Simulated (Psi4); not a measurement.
**SnH2Cl2 (SMILES [Cl][SnH2][Cl]) at PBE0/def2-SVPD (core potential)**

What is the vertical electron affinity of SnH2Cl2 at PBE0/def2-SVPD (core potential)? 

Program for the calculation: Psi4 1.11.

## 1. The molecule

SnH2Cl2: 5 atoms, total charge 0, spin state singlet. SMILES: `[Cl][SnH2][Cl]`. The coordinates come from a PBE0-D4/def2-TZVP relaxation.

Bond lengths: Cl1–Sn2 2.316 Å, Sn2–Cl3 2.316 Å, Sn2–H4 1.695 Å, Sn2–H5 1.695 Å. Angles: Cl1–Sn2–Cl3 106.5°, Cl1–Sn2–H4 107.8°, Cl1–Sn2–H5 107.8°, Cl3–Sn2–H4 107.8°, Cl3–Sn2–H5 107.8°, H4–Sn2–H5 118.6°.

## 2. Energy and forces at PBE0/def2-SVPD (core potential)

job.json

```json
{
  "schema_name": "qcschema_input",
  "schema_version": 1,
  "molecule": {
    "schema_name": "qcschema_molecule",
    "schema_version": 2,
    "symbols": ["Cl", "Sn", "Cl", "H", "H"],
    "geometry": [-3.39262531, -0.61642866, 2.27995457, 0.36358331, -0.19445282, 0.07294343, -0.47318742, 2.44814019, -3.31439065, 1.13799307, -3.0732616, -1.10000958, 2.45853369, 1.29691904, 1.9830786],
    "molecular_charge": 0,
    "molecular_multiplicity": 1,
    "fix_symmetry": "c1"
  },
  "driver": "gradient",
  "model": {
    "method": "pbe0",
    "basis": "def2-SVPD"
  },
  "keywords": {
    "puream": true,
    "e_convergence": 1e-09,
    "d_convergence": 1e-08,
    "scf_type": "pk",
    "dft_radial_points": 99,
    "dft_spherical_points": 590,
    "scf_properties": ["QUADRUPOLE", "MULLIKEN_CHARGES", "WIBERG_LOWDIN_INDICES"]
  }
}
```

The run is started by

```bash
$ psi4 --qcschema job.json -n 1 --memory 2200MB
```

stdout:

```text
[...]
    !!!  WARNING: ECP capability is in beta. Please check occupations closely.  !!!
[...]
  Running in c1 symmetry.
[...]
  Nuclear repulsion =  237.041522330201360
[...]
  Multiplicity = 1
[...]
  Nalpha       = 29
  Nbeta        = 29
[...]
    Number of basis functions: 102
[...]
   @RKS iter   1: -1135.21465166903886   -9.32166e-01   5.38087e-03 DIIS/ADIIS
[...]
   @RKS iter  11: -1135.39355522029678   -2.27374e-13   1.29040e-09 DIIS
[...]
    Orbital Energies [Eh]
    ---------------------
    Doubly Occupied:
       1A   -101.690530     2A   -101.690513     3A     -9.539046
       4A     -9.539038     5A     -7.278351     6A     -7.278339
       7A     -7.271959     8A     -7.271950     9A     -7.271685
      10A     -7.271680    11A     -5.210972    12A     -3.546464
      13A     -3.544371    14A     -3.540007    15A     -1.115475
      16A     -1.112053    17A     -1.107197    18A     -1.104923
      19A     -1.104603    20A     -0.846750    21A     -0.828904
      22A     -0.557708    23A     -0.404581    24A     -0.403231
      25A     -0.399482    26A     -0.346435    27A     -0.344993
      28A     -0.338382    29A     -0.331302
[...]
  @RKS Final Energy: -1135.39355522029678
   => Energetics <=
    Nuclear Repulsion Energy =            237.0415223302013601
    One-Electron Energy =               -2120.2811426922776263
    Two-Electron Energy =                 804.6331678714891495
    DFT Exchange-Correlation Energy =     -56.7871027297095736
    Empirical Dispersion Energy =           0.0000000000000000
    VV10 Nonlocal Energy =                  0.0000000000000000
    Total Energy =                      -1135.3935552202967756
[...]
 Multipole Moments:
 ------------------------------------------------------------------------------------
     Multipole            Electronic (a.u.)      Nuclear  (a.u.)        Total (a.u.)
 ------------------------------------------------------------------------------------
 L = 1.  Multiply by 2.5417464519 to convert [e a0] to [Debye]
 Dipole X            :         28.4680932          -27.5310149            0.9370782
 Dipole Y            :        -13.7636072           13.3106074           -0.4529999
 Dipole Z            :          7.3160023           -7.0751724            0.2408300
 Magnitude           :                                                    1.0683275
 L = 2.  Multiply by 1.3450342976 to convert [e a0^2] to [Debye ang]
 Quadrupole XX       :       -210.7478716          172.2846867          -38.4631849
 Quadrupole XY       :        -31.9038176           31.0847917           -0.8190259
[...]
  Mulliken Charges: (a.u.)
   Center  Symbol    Alpha    Beta     Spin     Total
       1    CL     8.79215  8.79215  0.00000 -0.58430
       2    SN    10.39843 10.39843  0.00000  1.20313
       3    CL     8.79215  8.79215  0.00000 -0.58430
       4     H     0.50864  0.50864  0.00000 -0.01728
       5     H     0.50862  0.50862  0.00000 -0.01725
   Total alpha = 29.00000, Total beta = 29.00000, Total charge = -0.00000
  Wiberg Bond Indices using Orthogonal Lowdin Orbitals:
[...]
  -Total Gradient:
     Atom            X                  Y                   Z
    ------   -----------------  -----------------  -----------------
       1        0.010064404979     0.001216947316    -0.006036087846
       2       -0.011309057830     0.005498768787    -0.002897212378
       3        0.002132354309    -0.007119597955     0.009178244893
       4       -0.000124572168     0.001239436570     0.000612558964
       5       -0.000768245572    -0.000833081832    -0.000858826862
[...]
```

The result, in JSON:

```text
{
 "driver": "gradient",
 "model": {
  "method": "pbe0",
  "basis": "def2-SVPD"
 },
 "success": true,
 "return_result": [0.010064404978611247, 0.001216947316129027, -0.006036087845967958, -0.011309057829869937, 0.005498768787480483, -0.002897212377567179, 0.0021323543090931776, -0.00711959795473753, 0.009178244892713128, -0.00012457216814118488, 0.0012394365700903187, 0.0006125589640979812, -0.0007682455722521908, -0.0008330818317788813, -0.0008588268615768307],
 "properties": {
  "calcinfo_nbasis": 102,
  "calcinfo_nmo": 102,
  "calcinfo_nalpha": 29,
  "calcinfo_nbeta": 29,
  "calcinfo_natom": 5,
  "nuclear_repulsion_energy": 237.04152233020136,
  "return_energy": -1135.3935552202968,
  "return_gradient": [0.010064404978611247, 0.001216947316129027, -0.006036087845967958, -0.011309057829869937, 0.005498768787480483, -0.002897212377567179, 0.0021323543090931776, -0.00711959795473753, 0.009178244892713128, -0.00012457216814118488, 0.0012394365700903187, 0.0006125589640979812, -0.0007682455722521908, -0.0008330818317788813, -0.0008588268615768307],
  "scf_one_electron_energy": -2120.2811426922776,
  "scf_two_electron_energy": 804.6331678714891,
  "scf_xc_energy": -56.787102729709574,
  "scf_dipole_moment": [0.9370782469566379, -0.4529998807121576, 0.2408299645571308],
  "scf_total_energy": -1135.3935552202968,
  "scf_total_gradient": [0.010064404978611247, 0.001216947316129027, -0.006036087845967958, -0.011309057829869937, 0.005498768787480483, -0.002897212377567179, 0.0021323543090931776, -0.00711959795473753, 0.009178244892713128, -0.00012457216814118488, 0.0012394365700903187, 0.0006125589640979812, -0.0007682455722521908, -0.0008330818317788813, -0.0008588268615768307],
  "scf_iterations": 11
 }
}
```

Run time: 23 s. Hardware: 1 thread of AMD EPYC 7R43 (Zen 3), shared host; peak memory 1.1 GiB.

## 3. The doublet anion: the energy at UPBE0/def2-SVPD (core potential)

calc.py

```python
import psi4

psi4.set_memory(2200000000)
psi4.set_num_threads(1)
psi4.set_output_file('run.log', False)

m = psi4.geometry("""
-1 2
Cl    -1.795300    -0.326200     1.206500
Sn     0.192400    -0.102900     0.038600
Cl    -0.250400     1.295500    -1.753900
H      0.602200    -1.626300    -0.582100
H      1.301000     0.686300     1.049400
units angstrom
symmetry c1
""")

psi4.set_options({
    'basis': 'def2-SVPD',
    'reference': 'uks',
    'puream': True,
    'e_convergence': 1e-09,
    'd_convergence': 1e-08,
    'scf_type': 'pk',
    'dft_radial_points': 99,
    'dft_spherical_points': 590,
    'maxiter': 100,
})

E = psi4.energy('PBE0', molecule=m)
print(f'PBE0 energy: {E:.10f} Eh')
```

The run is started by

```bash
$ python calc.py
```

run.log:

```text
[...]
    !!!  WARNING: ECP capability is in beta. Please check occupations closely.  !!!
[...]
  Running in c1 symmetry.
[...]
  Nuclear repulsion =  237.041522240699976
[...]
  Multiplicity = 2
[...]
  Nalpha       = 30
  Nbeta        = 29
[...]
    Number of basis functions: 102
[...]
   @UKS iter   1: -1135.04817178686676   -6.96615e-01   6.91968e-03 DIIS/ADIIS
[...]
   @UKS iter  17: -1135.38958133990877   -1.13687e-11   5.60967e-09 DIIS
[...]
   @S^2 Observed:                7.520361020E-01
[...]
    Orbital Energies [Eh]
    ---------------------
    Alpha Occupied:
       1A   -101.497116     2A   -101.497096     3A     -9.346886
       4A     -9.346872     5A     -7.085457     6A     -7.085442
       7A     -7.080247     8A     -7.080233     9A     -7.080042
      10A     -7.080030    11A     -4.989149    12A     -3.325095
      13A     -3.321564    14A     -3.317437    15A     -0.896108
      16A     -0.893156    17A     -0.886550    18A     -0.885206
      19A     -0.884229    20A     -0.661060    21A     -0.644643
      22A     -0.366754    23A     -0.221084    24A     -0.216911
      25A     -0.215029    26A     -0.166671    27A     -0.165676
      28A     -0.159775    29A     -0.149609    30A      0.062472
    Alpha Virtual:
[...]
  @UKS Final Energy: -1135.38958133990877
   => Energetics <=
    Nuclear Repulsion Energy =            237.0415222406999760
    One-Electron Energy =               -2131.8100090508278299
    Two-Electron Energy =                 816.3570246995437856
    DFT Exchange-Correlation Energy =     -56.9781192293246619
    Empirical Dispersion Energy =           0.0000000000000000
    VV10 Nonlocal Energy =                  0.0000000000000000
    Total Energy =                      -1135.3895813399087729
[...]
 Multipole Moments:
 ------------------------------------------------------------------------------------
     Multipole            Electronic (a.u.)      Nuclear  (a.u.)        Total (a.u.)
 ------------------------------------------------------------------------------------
 L = 1.  Multiply by 2.5417464519 to convert [e a0] to [Debye]
 Dipole X            :         27.6754394          -27.5310149            0.1444244
 Dipole Y            :        -13.3802834           13.3106074           -0.0696760
 Dipole Z            :          7.1123210           -7.0751724            0.0371487
 Magnitude           :                                                    0.1646001
[...]
```

On the terminal:

```text
PBE0 energy: -1135.3895813399 Eh
```

Wall time 28 s (1 thread of AMD EPYC 7R43 (Zen 3), shared host); peak memory 1.1 GiB.

## 4. Summary of results

Level: PBE0/def2-SVPD (core potential).

| quantity | value |
| --- | --- |
| singlet SnH2Cl2: total energy | -1135.39356 Eh |
| singlet SnH2Cl2: dipole moment | 2.72 D |
| singlet SnH2Cl2: HOMO energy | -9.02 eV |
| singlet SnH2Cl2: LUMO energy | -1.58 eV |
| singlet SnH2Cl2: HOMO–LUMO gap | 7.44 eV |
| singlet SnH2Cl2: largest force on an atom | 0.664 eV/Å |
| doublet anion: total energy | -1135.38958 Eh |
| doublet anion: HOMO energy (highest over α and β) | 1.70 eV |
| doublet anion: LUMO energy (lowest over α and β) | 3.52 eV |
| doublet anion: ⟨S²⟩ | 0.752 |
| vertical electron affinity (to the doublet anion) | -0.108 eV |

The anion lies 0.11 eV (2.5 kcal/mol) above the neutral: the electron isn't bound at this level, and such a value depends on the basis. The largest force (singlet SnH2Cl2) is 0.66 eV/Å: the shape isn't a stationary point for this species at this level. The HOMO (doublet anion) lies at positive energy, 1.70 eV; only total energies tell whether the electron is bound.
